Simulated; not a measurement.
# CaSi3N2: from a guess to a relaxed structure, part 3 of 3

Where does this trial cell of CaSi3N2 go when cell and atoms are let free?

DFT PBE, scalar-relativistic, plane waves, PAW. Earlier steps stand in the parts before.

## (6) Final relaxation

The end of the coarse run is made exact in the group found at a tolerance of 0.06 Å and reduced to its primitive cell.

Contents of input.yaml:

```yaml
crystal:
  lattice:
    - [2.953021061, -5.6969655514, 0.0]
    - [2.953021061, 5.6969655514, 0.0]
    - [0.0, 0.0, 2.7963560063]
  atoms:
    - { symbol: Ca, position: [0.0, 0.0, 0.0] }
    - { symbol: Si, position: [0.5, 0.5, 0.0] }
    - { symbol: Si, position: [0.7568786406, 0.2431213594, 0.5] }
    - { symbol: Si, position: [0.2431213594, 0.7568786406, 0.5] }
    - { symbol: "N", position: [0.603277803, 0.396722197, 0.5] }
    - { symbol: "N", position: [0.396722197, 0.603277803, 0.5] }
basis:
  ecutwfc: 420
kpoints:
  mp_grid: { grid: [8, 8, 14] }
hamiltonian:
  xc: pbe
scf:
  occupations: { method: gaussian, width: 0.1 }
output:
  forces: true
  stress: true
  eigenvalues: true
relax:
  adjacent_minimum: "off"
  f_tol: 0.01
  max_steps: 80
  cell: { stress_tol: 0.05 }
```

Started as:

```bash
$ dft run input.yaml --threads 1 --pin off --max-ram 2560MiB --backend cpu --events-out ev --progress --plain --runs-dir out
```

Log:

```text
Warning: RAYON_NUM_THREADS=1 ignored (pool sized by the plan → 1); use --threads N
Engine: dft, x86_64-unknown-linux-gnu
Pseudopotentials: kind: paw
Pseudopotential: Ca, paw, valence charge 10, recommended cutoff 420 eV (normal), Ca.paw
Pseudopotential: Si, paw, valence charge 4, recommended cutoff 420 eV (normal), Si.paw
Pseudopotential: N, paw, valence charge 5, recommended cutoff 420 eV (normal), N.paw
Functional definition: PBE
  parameter kappa = 0.804
  parameter beta = 0.06672455060314922
  exchange = pbe_x(kappa = kappa, mu = beta*pi^2/3)
  correlation = pbe_c(beta = beta)
Crystal: 6 atoms, lattice volume = 94.088 Å³
Basis set: ecut = 420 eV, 1847 PW (Γ), exchange–correlation on 90×90×40 points (8 copies of the dense FFT grid, shifted against one another)
Bands: 22, of which v1, the nominal top of the filled ones, is band 16 counted from 1 (15 counted from 0)
Symmetry: 8 space group operations
Space group: Cmmm (ITA 65), of the structure as read, at distance tolerance 4.5e-5 Å
k-points: 168 of 896
Non-local potential: Ca, projectors of the file, l = 0: 3, l = 1: 2, l = 2: 2
Non-local potential: Si, projectors of the file, l = 0: 2, l = 1: 2, l = 2: 2
Non-local potential: N, projectors of the file, l = 0: 2, l = 1: 2, l = 2: 1
PAW form: soft (Blöchl's): semilocal exchange-correlation on the pseudo side does not see the compensation charge
PAW one-centre angular grid: Ca, 110 points (default); XC on 64 Gauss nodes
PAW one-centre angular grid: Si, 110 points (default); XC on 64 Gauss nodes
PAW one-centre angular grid: N, 110 points (default); XC on 64 Gauss nodes
Initial density: superposition of atomic densities (neutral atoms: chi_scale 0, normalization atom), corrected by the library's trained network
Initial wavefunctions: pseudopotential atomic-orbital guess
Functional: x = pbe(κ = 0.804, μ = 0.2195149727645171), c = pbe(β = 0.06672455060314922)
SCF iter   1: F=—  HF=-4491.722211 eV  |F-HF|=—  |Δ(HF+E_count)|=         —  Δρ=9.86e-3  dr2=2.77e-1  ethr=1.77e-3  ⟨swp⟩=7.8  Hψ=22473  notcnv=0
preconditioner: auto → Kerker (q_TF=auto, 2.279 Å⁻¹)  [metal: Δε(μ)=0.005 eV  Ē_g=8.683 eV  σ=0.100 eV  W_gap=0.03  n_scr=16 (ndim 8)  ℏωp=18.8 eV  f_vac=0.000  D(μ)=2.50/eV (n_scr^D=12)]
SCF iter   2: F=—  HF=-4491.685291 eV  |F-HF|=—  |Δ(HF+E_count)|=   3.69e-2  Δρ=4.41e-3  dr2=5.22e-2  ethr=8.67e-4  ⟨swp⟩=1.2  Hψ=5087  notcnv=0  defer=16
SCF iter   3: F=—  HF=-4491.677263 eV  |F-HF|=—  |Δ(HF+E_count)|=   8.03e-3  Δρ=1.48e-3  dr2=3.36e-3  ethr=1.63e-4  ⟨swp⟩=2.1  Hψ=5098  notcnv=0  defer=16
SCF iter   4: F=—  HF=-4491.676834 eV  |F-HF|=—  |Δ(HF+E_count)|=   4.29e-4  Δρ=6.52e-4  dr2=3.55e-4  ethr=1.05e-5  ⟨swp⟩=2.5  Hψ=5348  notcnv=0  defer=16
SCF iter   5: F=—  HF=-4491.676858 eV  |F-HF|=—  |Δ(HF+E_count)|=   2.39e-5  Δρ=1.73e-4  dr2=5.34e-5  ethr=1.11e-6  ⟨swp⟩=2.4  Hψ=6036  notcnv=0  defer=16
SCF iter   6: F=—  HF=-4491.676809 eV  |F-HF|=—  |Δ(HF+E_count)|=   4.92e-5  Δρ=4.69e-5  dr2=2.19e-6  ethr=1.67e-7  ⟨swp⟩=1.9  Hψ=4520  notcnv=0  defer=84
SCF iter   7: F=—  HF=-4491.676810 eV  |F-HF|=—  |Δ(HF+E_count)|=   8.56e-7  Δρ=1.12e-5  dr2=1.91e-7  ethr=6.86e-9  ⟨swp⟩=2.1  Hψ=4880  notcnv=0  defer=86
SCF iter   8: F=-4491.676810 eV  HF=-4491.676810 eV  |F-HF|=5.43e-9  |Δ(HF+E_count)|=   4.68e-8  Δρ=3.35e-6  dr2=2.18e-8  ethr=3.13e-10  ⟨swp⟩=8.2  Hψ=16586  notcnv=0
SCF 1 converged in 8 iterations: F = -4491.676810 eV  dr2 = 2.18e-8
relax step   1: F+E_penalty+E_count = -4491.67680968 eV  Δ(F+E_penalty+E_count) = +0.000e0 eV  max|allowed force component| = 6.592e-2 eV/Å  Δτ_max = 0.0000 Å  P = +0.444 GPa  Ω = 94.088 Å³  (8 SCF iters, dr2 threshold 1.00e-7 eV, accepted)
Crystal: 6 atoms, lattice volume = 95.339 Å³
Basis set: ecut = 420 eV, 1863 PW (Γ), exchange–correlation on 90×90×40 points (8 copies of the dense FFT grid, shifted against one another)
Initial density: handed on by an earlier stage of this run
Initial wavefunctions: those handed on with the density
iter 1 solved again at ethr=1.57e-5 eV; its pass at ethr=3.10e-3 eV (dr2=5.03e-3 eV) is discarded
SCF iter   1: F=—  HF=-4491.677851 eV  |F-HF|=—  |Δ(HF+E_count)|=         —  Δρ=1.21e-3  dr2=5.28e-3  ethr=1.57e-5  ⟨swp⟩=2.1  Hψ=21455  notcnv=0
preconditioner: auto → Kerker (q_TF=auto, 2.274 Å⁻¹)  [metal: Δε(μ)=0.004 eV  Ē_g=8.688 eV  σ=0.100 eV  W_gap=0.02  n_scr=16 (ndim 8)  ℏωp=18.6 eV  f_vac=0.000  D(μ)=3.15/eV (n_scr^D=20)]
SCF iter   2: F=—  HF=-4491.677187 eV  |F-HF|=—  |Δ(HF+E_count)|=   6.64e-4  Δρ=5.65e-4  dr2=7.98e-4  ethr=1.57e-5  ⟨swp⟩=1.3  Hψ=3745  notcnv=0
SCF iter   3: F=—  HF=-4491.677081 eV  |F-HF|=—  |Δ(HF+E_count)|=   1.05e-4  Δρ=2.48e-4  dr2=9.71e-5  ethr=2.49e-6  ⟨swp⟩=1.4  Hψ=3968  notcnv=0
SCF iter   4: F=—  HF=-4491.677037 eV  |F-HF|=—  |Δ(HF+E_count)|=   4.42e-5  Δρ=1.33e-4  dr2=1.75e-5  ethr=3.03e-7  ⟨swp⟩=2.2  Hψ=5301  notcnv=0
SCF iter   5: F=—  HF=-4491.677037 eV  |F-HF|=—  |Δ(HF+E_count)|=   1.64e-7  Δρ=3.32e-5  dr2=1.45e-6  ethr=5.47e-8  ⟨swp⟩=2.3  Hψ=5729  notcnv=0
SCF iter   6: F=-4491.677037 eV  HF=-4491.677037 eV  |F-HF|=1.16e-8  |Δ(HF+E_count)|=   3.87e-7  Δρ=7.84e-6  dr2=4.95e-8  ethr=1.87e-9  ⟨swp⟩=5.4  Hψ=16676  notcnv=0
SCF 2 converged in 6 iterations: F = -4491.677037 eV  dr2 = 4.95e-8
relax step   2: F+E_penalty+E_count = -4491.67703732 eV  Δ(F+E_penalty+E_count) = -2.276e-4 eV  max|allowed force component| = 1.077e-1 eV/Å  Δτ_max = 0.0076 Å  P = -0.152 GPa  Ω = 95.339 Å³  energy of the carried Pulay correction = -1.531e-3 eV  (6 SCF iters, dr2 threshold 6.00e-7 eV, accepted)
Crystal: 6 atoms, lattice volume = 95.119 Å³
iter 1 solved again at ethr=5.19e-6 eV; its pass at ethr=3.10e-3 eV (dr2=1.66e-3 eV) is discarded
SCF iter   1: F=—  HF=-4491.678612 eV  |F-HF|=—  |Δ(HF+E_count)|=         —  Δρ=8.49e-4  dr2=1.68e-3  ethr=5.19e-6  ⟨swp⟩=2.6  Hψ=20927  notcnv=0
preconditioner: auto → Kerker (q_TF=auto, 2.275 Å⁻¹)  [metal: Δε(μ)=0.002 eV  Ē_g=8.663 eV  σ=0.100 eV  W_gap=0.01  n_scr=16 (ndim 8)  ℏωp=18.7 eV  f_vac=0.000  D(μ)=3.16/eV (n_scr^D=20)]
SCF iter   2: F=—  HF=-4491.678387 eV  |F-HF|=—  |Δ(HF+E_count)|=   2.25e-4  Δρ=4.31e-4  dr2=3.20e-4  ethr=5.19e-6  ⟨swp⟩=1.2  Hψ=3733  notcnv=0
SCF iter   3: F=—  HF=-4491.678270 eV  |F-HF|=—  |Δ(HF+E_count)|=   1.17e-4  Δρ=1.92e-4  dr2=6.32e-5  ethr=1.00e-6  ⟨swp⟩=2.2  Hψ=5527  notcnv=0
SCF iter   4: F=—  HF=-4491.678259 eV  |F-HF|=—  |Δ(HF+E_count)|=   1.14e-5  Δρ=6.46e-5  dr2=4.39e-6  ethr=1.97e-7  ⟨swp⟩=2.5  Hψ=5381  notcnv=0
SCF iter   5: F=-4491.678259 eV  HF=-4491.678258 eV  |F-HF|=5.13e-8  |Δ(HF+E_count)|=   7.77e-8  Δρ=2.22e-5  dr2=5.22e-7  ethr=1.87e-9  ⟨swp⟩=3.6  Hψ=15945  notcnv=0
SCF 3 converged in 5 iterations: F = -4491.678259 eV  dr2 = 5.22e-7
relax step   3: F+E_penalty+E_count = -4491.67825853 eV  Δ(F+E_penalty+E_count) = -1.221e-3 eV  max|allowed force component| = 4.914e-2 eV/Å  Δτ_max = 0.0068 Å  P = -0.059 GPa  Ω = 95.119 Å³  energy of the carried Pulay correction = -1.263e-3 eV  (5 SCF iters, dr2 threshold 6.00e-7 eV, accepted)
[... 11 lines left out ...]
relax step   4: F+E_penalty+E_count = -4491.67823687 eV  Δ(F+E_penalty+E_count) = +2.166e-5 eV  max|allowed force component| = 1.013e-1 eV/Å  Δτ_max = 0.0048 Å  P = +0.249 GPa  Ω = 95.016 Å³  energy of the carried Pulay correction = -1.138e-3 eV  (6 SCF iters, dr2 threshold 1.91e-7 eV, rejected (line search))
[... 12 lines left out ...]
relax step   5: F+E_penalty+E_count = -4491.67857209 eV  Δ(F+E_penalty+E_count) = -3.136e-4 eV  max|allowed force component| = 4.771e-3 eV/Å  Δτ_max = 0.0034 Å  P = -0.010 GPa  Ω = 95.113 Å³  energy of the carried Pulay correction = -1.256e-3 eV  (8 SCF iters, accepted)
[... 10 lines left out ...]
relax step   6: F+E_penalty+E_count = -4491.67859030 eV  Δ(F+E_penalty+E_count) = -1.821e-5 eV  max|allowed force component| = 3.674e-3 eV/Å  Δτ_max = 0.0030 Å  P = -0.006 GPa  Ω = 95.170 Å³  energy of the carried Pulay correction = -1.325e-3 eV  (6 SCF iters, dr2 threshold 1.95e-8 eV, accepted)
[... 10 lines left out ...]
relax step   7: F+E_penalty+E_count = -4491.68015874 eV  Δ(F+E_penalty+E_count) = -1.568e-3 eV  max|allowed force component| = 3.579e-3 eV/Å  Δτ_max = 0.0000 Å  P = +0.021 GPa  Ω = 95.170 Å³  stress off target by 6.77e-2 GPa  SCF on the basis re-selected at this cell (its energy is not comparable with the rows above)  (5 SCF iters)
[... 11 lines left out ...]
relax step   8: F+E_penalty+E_count = -4491.68008960 eV  Δ(F+E_penalty+E_count) = +6.913e-5 eV  max|allowed force component| = 8.234e-5 eV/Å  Δτ_max = 0.0011 Å  P = +0.003 GPa  Ω = 95.246 Å³  energy of the carried Pulay correction = -9.871e-5 eV  (5 SCF iters, dr2 threshold 1.15e-8 eV, accepted)
iter 1 solved again at ethr=8.22e-7 eV; its pass at ethr=3.10e-3 eV (dr2=2.63e-4 eV) is discarded
SCF iter   1: F=—  HF=-4491.680244 eV  |F-HF|=—  |Δ(HF+E_count)|=         —  Δρ=6.86e-6  dr2=1.77e-8  ethr=8.22e-7  ⟨swp⟩=2.8  Hψ=30870  notcnv=0
eigensolver tolerance schedule: the retry pair's looser diagonalisation over-reported the residual by 14824.66 of it (diagonalisation noise at an unbounded share of the residual, at the tolerance the schedule requests for it); recorded, not acted on — ethr = c·dr2/N_el stays at c = 1.0e-1
preconditioner: auto → Kerker (q_TF=auto, 2.275 Å⁻¹)  [metal: Δε(μ)=0.002 eV  Ē_g=8.679 eV  σ=0.100 eV  W_gap=0.01  n_scr=16 (ndim 8)  ℏωp=18.6 eV  f_vac=0.000  D(μ)=3.09/eV (n_scr^D=20)]
SCF iter   2: F=—  HF=-4491.680191 eV  |F-HF|=—  |Δ(HF+E_count)|=   5.32e-5  Δρ=3.29e-6  dr2=3.79e-9  ethr=5.54e-11  ⟨swp⟩=3.2  Hψ=8547  notcnv=0
SCF iter   3: F=—  HF=-4491.680191 eV  |F-HF|=—  |Δ(HF+E_count)|=   1.56e-8  Δρ=1.73e-6  dr2=1.36e-9  ethr=1.19e-11  ⟨swp⟩=1.0  Hψ=3696  notcnv=0
SCF iter   4: F=—  HF=-4491.680191 eV  |F-HF|=—  |Δ(HF+E_count)|=   4.85e-9  Δρ=3.08e-7  dr2=8.93e-11  ethr=4.26e-12  ⟨swp⟩=2.3  Hψ=5269  notcnv=0
SCF iter   5: F=-4491.680191 eV  HF=-4491.680191 eV  |F-HF|=2.73e-12  |Δ(HF+E_count)|=  1.18e-10  Δρ=8.82e-8  dr2=8.36e-12  ethr=1.00e-12  ⟨swp⟩=4.6  Hψ=13857  notcnv=0
SCF 9 converged in 5 iterations: F = -4491.680191 eV  dr2 = 8.36e-12
relax step   9: F+E_penalty+E_count = -4491.68019096 eV  Δ(F+E_penalty+E_count) = -1.014e-4 eV  max|allowed force component| = 1.059e-4 eV/Å  Δτ_max = 0.0000 Å  P = +0.004 GPa  Ω = 95.246 Å³  stress off target by 1.01e-2 GPa  SCF on the basis re-selected at this cell (its energy is not comparable with the rows above)  (5 SCF iters)
basis re-selected at this cell: Δ(F+E_penalty+E_count) = -1.014e-4 eV, ΔP = +0.001 GPa vs the last step (what re-selecting the basis moved, of the pressure what is left beyond the Pulay correction that the steps carried, after the strain that the cell walked since its last selection, with what the two solves' SCF thresholds leave and, on support functions, any second-order correction that the steps lacked; it is no measure of the basis error at this ecutwfc). This SCF's stress stands 1.01e-2 GPa from its target on what of the cell is left free (relax.cell.stress_tol is 5.00e-2 GPa) and its largest allowed force component is 1.06e-4 eV/Å (relax.f_tol is 1.00e-2 eV/Å): within both
SCF converged after 5 iterations
Free energy (F): -4491.680191 eV
Harris-Foulkes:  -4491.680191 eV  (|F-HF|=2.73e-12)
Internal energy: -4491.664724 eV  (E = F + TS)
E sigma→0 (E₀):  -4491.672457 eV
Entropy (-TS):   -0.015467 eV (-2.578 meV/atom)
Fermi energy:    8.231344 eV
--- Per-component energies (eV) ---
  E_band       = -119.689191
  E_kinetic    = 666.402787
  E_local      = -1421.449623  (includes V_loc(G=0)·N_el)
  E_nonlocal   = 230.921576
  E_hartree    = 489.620666
  E_xc         = -423.580742
  E_vxc        = -465.158660  (∫ρ·V_xc dr)
  E_paw        = -2650.525811  (= ΣΔE_a)
  E_vpaw       = -109.646805  (= ΣTr[D̂ρ^β])
  E_aug_tail   = 0.000208  (compensation charges beyond the density's cutoff)
  E_ewald      = -1383.053785
  E_smearing   = -0.015467  (= −TS)
  E_closure    = 0.000000  (closes the sum)
  Σ components = -4491.680191   (vs F -4491.680191, Δ=0.00e0)
--- Forces (eV/Å), atoms counted from 1 ---
  atom   1  Ca     0.00000000     0.00000000     0.00000000
  atom   2  Si     0.00000000     0.00000000     0.00000000
  atom   3  Si     0.00000000    -0.00010587     0.00000000
  atom   4  Si     0.00000000     0.00010587     0.00000000
  atom   5  N      0.00000000     0.00003180     0.00000000
  atom   6  N      0.00000000    -0.00003180     0.00000000
  max |Σ_I F_I| component: 0.00e0 eV/Å
--- Stress (GPa, compression-positive) ---
        0.010116       0.000000       0.000000
        0.000000      -0.001633       0.000000
        0.000000       0.000000       0.002051
  P = ⅓ Tr σ = 0.0035 GPa (0.035 kbar)
--- Band table (eV; the first three rows and the last of 168) ---
  k-point 0: bands = ["-33.6136", "-14.6766", "-14.5113", "-14.0674", "-9.9651", "-7.8778", "-2.6123", "0.9833", "1.8145", "2.1662", "2.7444", "4.2809", "4.3899", "5.5286", "7.4700", "7.6945", "8.1259", "10.1981", "10.4634", "11.1187", "11.2269", "12.5653"]
  k-point 1: bands = ["-33.6029", "-14.6673", "-14.5013", "-14.1419", "-9.9043", "-7.8306", "-2.5418", "1.0536", "1.8418", "2.2315", "2.8153", "3.8844", "4.4081", "5.2444", "7.6175", "7.7480", "8.3481", "10.2741", "10.4357", "11.1459", "11.1527", "12.4987"]
  k-point 2: bands = ["-33.5729", "-14.6410", "-14.4733", "-14.3466", "-9.7269", "-7.6937", "-2.3352", "1.2607", "1.8059", "2.4240", "3.0235", "3.1031", "4.2592", "4.7413", "7.9043", "7.9668", "8.8356", "10.3363", "10.4988", "10.7398", "11.2159", "12.0152"]
  k-point 167: bands = ["-33.3918", "-15.4493", "-14.4839", "-14.3054", "-8.2772", "-6.7926", "-1.6277", "-0.1143", "0.7164", "1.9464", "3.6011", "5.5326", "5.5452", "5.7831", "5.9748", "6.0834", "8.1972", "8.5855", "9.5819", "9.6139", "9.9682", "11.2246"]
--- Relaxed structure (7 steps of the walk, 6 accepted, 2 SCFs on fresh bases) ---
  F+E_penalty+E_count = -4491.68019096 eV   max|allowed force component| = 1.059e-4 eV/Å   (the final SCF, on the basis selected at the relaxed cell)
  cell:  # Å, volume = 95.2462 Å³
    - [2.9941572409563486, -5.677690209585134, 0.0]
    - [2.9941572409563486, 5.677690209585134, 0.0]
    - [0.0, 0.0, 2.801375352355846]
  atoms:
    - { symbol: Ca, position: [2.5374962927274273e-20, -2.537496292727438e-20, 0.0] }
    - { symbol: Si, position: [0.5, 0.5, 0.0] }
    - { symbol: Si, position: [0.757462422695242, 0.24253757730475795, 0.4999999999999999] }
    - { symbol: Si, position: [0.24253757730475795, 0.757462422695242, 0.4999999999999999] }
    - { symbol: N, position: [0.6037236812361418, 0.39627631876385816, 0.4999999999999999] }
    - { symbol: N, position: [0.39627631876385816, 0.6037236812361418, 0.4999999999999999] }
```

It took 3.5 min on 1 thread of Intel Xeon at 2.70GHz, shared host; peak memory 0.6 GiB.

Relaxation path:

| step | E - E(step 1) (eV/cell) | largest force component (eV/Å) | pressure (GPa) | volume (Å³) |
| --- | --- | --- | --- | --- |
| 1 | 0.0000 | 0.0659 | 0.44 | 94.09 |
| 2 | -0.0002 | 0.1077 | -0.15 | 95.34 |
| 3 | -0.0014 | 0.0491 | -0.06 | 95.12 |
| 4 | -0.0014 | 0.1013 | 0.25 | 95.02 |
| 5 | -0.0018 | 0.0048 | -0.01 | 95.11 |
| 6 | -0.0018 | 0.0037 | -0.01 | 95.17 |
| 7 | -0.0033 | 0.0036 | 0.02 | 95.17 |
| 8 | -0.0033 | 0.0001 | 0.00 | 95.25 |
| 9 | -0.0034 | 0.0001 | 0.00 | 95.25 |

Step 1 is the start. Steps 7, 9 each repeat the geometry before them on a plane-wave basis chosen anew, so the energy can jump there without any move. Step 4 was tried and not accepted.

Lengths and angles in the start's conventional setting:

|  | before | after | change |
| --- | --- | --- | --- |
| a (Å) | 5.906 | 5.988 | +1.4 % |
| b (Å) | 11.394 | 11.355 | -0.3 % |
| c (Å) | 2.796 | 2.801 | +0.2 % |
| volume (Å³/atom) | 15.68 | 15.87 | +1.2 % |
| shortest distance (Å) | 1.750 | 1.746 | -0.2 % |
| space group (0.01 Å) | Cmmm | Cmmm | same |

Forces and stress were held to the start's 8 operations: a distortion of lower symmetry was not tested.

## (7) Changing settings: ecutwfc 25.7 Ry, lower_state_search light

Contents of input.yaml:

```yaml
crystal:
  lattice:
    - [2.994157241, -5.6776902096, 0.0]
    - [2.994157241, 5.6776902096, 0.0]
    - [0.0, 0.0, 2.8013753524]
  atoms:
    - { symbol: Ca, position: [0.0, 0.0, 0.0] }
    - { symbol: Si, position: [0.5, 0.5, 0.0] }
    - { symbol: Si, position: [0.7574624227, 0.2425375773, 0.5] }
    - { symbol: Si, position: [0.2425375773, 0.7574624227, 0.5] }
    - { symbol: "N", position: [0.6037236812, 0.3962763188, 0.5] }
    - { symbol: "N", position: [0.3962763188, 0.6037236812, 0.5] }
basis:
  ecutwfc: "25.7 Ry"
kpoints:
  mp_grid: { grid: [8, 8, 14] }
hamiltonian:
  xc: pbe
scf:
  occupations: { method: gaussian, width: 0.1 }
  lower_state_search: light
output:
  forces: true
  eigenvalues: true
  stress: true
```

Started as:

```bash
$ dft run input.yaml --threads 1 --pin off --max-ram 2560MiB --backend cpu --events-out ev --progress --plain --runs-dir out
```

Log, cut to the lines that bear on the results:

```text
Warning: basis.ecutwfc = 349.6663132609458 eV is below the records' recommended 420 eV, and the density's cutoff is lower with it unless basis.ecutrho_ratio is high enough to keep the records' density cutoff: compare with a run at a higher cutoff
Warning: RAYON_NUM_THREADS=1 ignored (pool sized by the plan → 1); use --threads N
[...]
[... 3 set-up lines as earlier in the session ...]
[...]
  atom   1  Ca     0.00000000     0.00000000     0.00000000
  atom   2  Si     0.00000000     0.00000000     0.00000000
  atom   3  Si     0.00000000     0.00344325     0.00000000
  atom   4  Si     0.00000000    -0.00344325     0.00000000
  atom   5  N      0.00000000     0.01101004     0.00000000
  atom   6  N      0.00000000    -0.01101004     0.00000000
[...]
--- Stress (GPa, compression-positive) ---
        0.040577       0.000000       0.000000
        0.000000      -0.060188       0.000000
        0.000000       0.000000       0.009797
  P = ⅓ Tr σ = -0.0033 GPa (-0.033 kbar)
--- Band table (eV; the first three rows and the last of 168) ---
[... band rows left out ...]
[...]
```

Run time: 17 s. Hardware: 1 thread of Intel Xeon at 2.70GHz, shared host; peak memory 0.5 GiB.

```tsv
run	ending	energy change	pressure (GPa)	gap (eV)	force (eV/Å)	cycles	time
step 6	converged	0	0.0	0.00	0.00	-	3.5 min
variant	converged	+20.0 meV/atom	0.0	0.00	0.01	8	17 s
```

The log warns that the cutoff is under what these potentials recommend, so the shift holds truncation error.

## (8) Results

What follows sums up all 3 parts. Changes of volume or cell count from the first structure of part 1.

```
                                                              quantity                                                                       value
                                symmetry at the end (tolerance 0.05 Å)                                                   space group Cmmm (No. 65)
                                                     conventional cell  a = 5.988 Å, b = 11.355 Å, c = 2.801 Å, α = 90.00°, β = 90.00°, γ = 90.00°
                                                                volume                                                               15.87 Å³/atom
energy over the elements (uncorrected; H, N, O, F and Cl as molecules)                                                               +0.11 eV/atom
                                                       gap on the mesh                                                                none (metal)
```

In words: The space group Cmmm (No. 65) is kept, and the volume per atom grows by 12.6 % from the first guess. The formation energy is positive, so the separate elements lie lower. No finished test with a distortion of lower symmetry is shown, so the end may be a saddle point. A spin-polarised run here lost its starting moments, which speaks against magnetism, though one start doesn't rule it out. Other magnetic orders were not searched.
